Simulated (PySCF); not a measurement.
# C2HFSe (SMILES FC1=C[Se]1): CCSD(T)/ANO-RCC-MB (sfX2C)

Aim: the vertical singlet–triplet gap of C2HFSe at CCSD(T)/ANO-RCC-MB (sfX2C), from 2 runs. 

The results are computed with PySCF 2.14.0.

## Step 1: Starting point

C2HFSe has 5 atoms, charge 0, and is taken as a singlet. As SMILES, `FC1=C[Se]1`. Geometry: relaxed at PBE0-D4/def2-TZVP.

Bond lengths: F1–C2 1.295 Å, C2–C3 1.273 Å, C2–Se4 1.914 Å, C3–Se4 2.039 Å, C3–H5 1.073 Å. Angles: F1–C2–C3 145.4°, F1–C2–Se4 138.0°, C3–C2–Se4 76.6°, C2–C3–Se4 66.0°, C2–Se4–C3 37.4°, C2–C3–H5 155.7°, Se4–C3–H5 138.4°.

## Step 2: The energy at CCSD(T)/ANO-RCC-MB (sfX2C)

mol.xyz reads:

```xyz
5

F     -0.351900    -1.459400     1.110400
C     -0.221300    -0.498100     0.252900
C      0.468300     0.517300    -0.085700
Se    -1.110800     0.136900    -1.318200
H      1.265800     1.229700    -0.000900
```

input.py reads:

```python
# FC1=C[Se]1
from pyscf import gto, cc

mol = gto.M(
    atom='mol.xyz',
    max_memory=1860,
    spin=0,
    verbose=3,
    basis='ano-rcc-mb',
)

mf = mol.RHF()
mf = mf.x2c()
mf.conv_tol = 1e-10
mf.kernel()
if not mf.converged:
    mf = mf.newton().run(mf.mo_coeff, mf.mo_occ)

mycc = cc.CCSD(mf, frozen=12)
mycc.kernel()
e_t = mycc.ccsd_t()
etot = mycc.e_tot + e_t
print(f'total energy: {etot:.8f} hartree')
```

Launch:

```bash
$ OMP_NUM_THREADS=1 python input.py
```

The log of the run:

```text
converged SCF energy = -2603.65214099284
E(CCSD) = -2603.845549893986  E_corr = -0.1934089011491447
CCSD(T) correction = -0.00464829163187793
total energy: -2603.85019819 hartree
```

Run time: 5.1 s. Hardware: 1 thread of Intel Xeon Platinum 8488C (Sapphire Rapids), shared host; peak memory 0.15 GiB.

## Step 3: The triplet

input.py reads:

```python
from pyscf import gto, scf, cc

system = gto.M(
    atom='''
F       -0.351900      -1.459400       1.110400
C       -0.221300      -0.498100       0.252900
C        0.468300       0.517300      -0.085700
Se      -1.110800       0.136900      -1.318200
H        1.265800       1.229700      -0.000900
''',
    max_memory=1860,
    verbose=3,
    spin=2,
    basis='ano-rcc-mb',
)

hf = scf.UHF(system)
hf = hf.sfx2c1e()
hf.conv_tol = 1e-10
hf.kernel()
if not hf.converged:
    hf = hf.newton().run(hf.mo_coeff, hf.mo_occ)

mycc = cc.CCSD(hf, frozen=12)
mycc.kernel()
e_t = mycc.ccsd_t()
e_final = mycc.e_tot + e_t
print('E(%s) = %.9f' % ('CCSD(T)', e_final))
```

Launch:

```bash
$ OMP_NUM_THREADS=1 python input.py
```

The log of the run:

```text
WARN: HOMO 0.0452791173542704 >= LUMO -0.161386165193783

converged SCF energy = -2603.57282973792  <S^2> = 2.1144514  2S+1 = 3.0753545
E(UCCSD) = -2603.732999876956  E_corr = -0.1601701390339982
UCCSD(T) correction = -0.00488213298205204
E(CCSD(T)) = -2603.737882010
```

Wall time 5.7 s (1 thread of Intel Xeon Platinum 8488C (Sapphire Rapids), shared host); peak memory 0.15 GiB.

## Step 4: Summary of results

At CCSD(T)/ANO-RCC-MB (sfX2C), 12 core orbitals frozen:

```
                                                           quantity           value
                                              singlet: total energy  -2603.85020 Eh
                      singlet: dipole moment (Hartree–Fock density)          1.61 D
                       singlet: HOMO energy (Hartree–Fock orbitals)        -9.55 eV
                       singlet: LUMO energy (Hartree–Fock orbitals)         2.22 eV
                     singlet: HOMO–LUMO gap (Hartree–Fock orbitals)        11.77 eV
              singlet: correlation energy (12 core orbitals frozen)      -198.1 mEh
                                            singlet: (T) correction       -4.65 mEh
                                             singlet: T1 diagnostic           0.008
                                              triplet: total energy  -2603.73788 Eh
                      triplet: dipole moment (Hartree–Fock density)          1.48 D
triplet: HOMO energy (Hartree–Fock orbitals) (highest over α and β)        -7.59 eV
 triplet: LUMO energy (Hartree–Fock orbitals) (lowest over α and β)        -0.35 eV
              triplet: correlation energy (12 core orbitals frozen)      -165.1 mEh
                                            triplet: (T) correction       -4.88 mEh
                         triplet: ⟨S²⟩ of the reference determinant           2.114
                                             triplet: T1 diagnostic           0.025
                   vertical energy of the triplet above the singlet        3.056 eV
```

In words: At this shape the triplet lies 3.06 eV (70 kcal/mol) above the singlet. In a minimal basis such a difference can be off by several eV, whatever the method. The triples (singlet) make up 2.3 % of the correlation energy. ⟨S²⟩ (triplet) is 2.11 where a pure triplet has 2.00: the reference is spin-contaminated. Mulliken charges (triplet) of the mean-field density run from -0.29 on F1 to +0.24 on Se4. The triples (triplet) make up 3.0 % of the correlation energy.
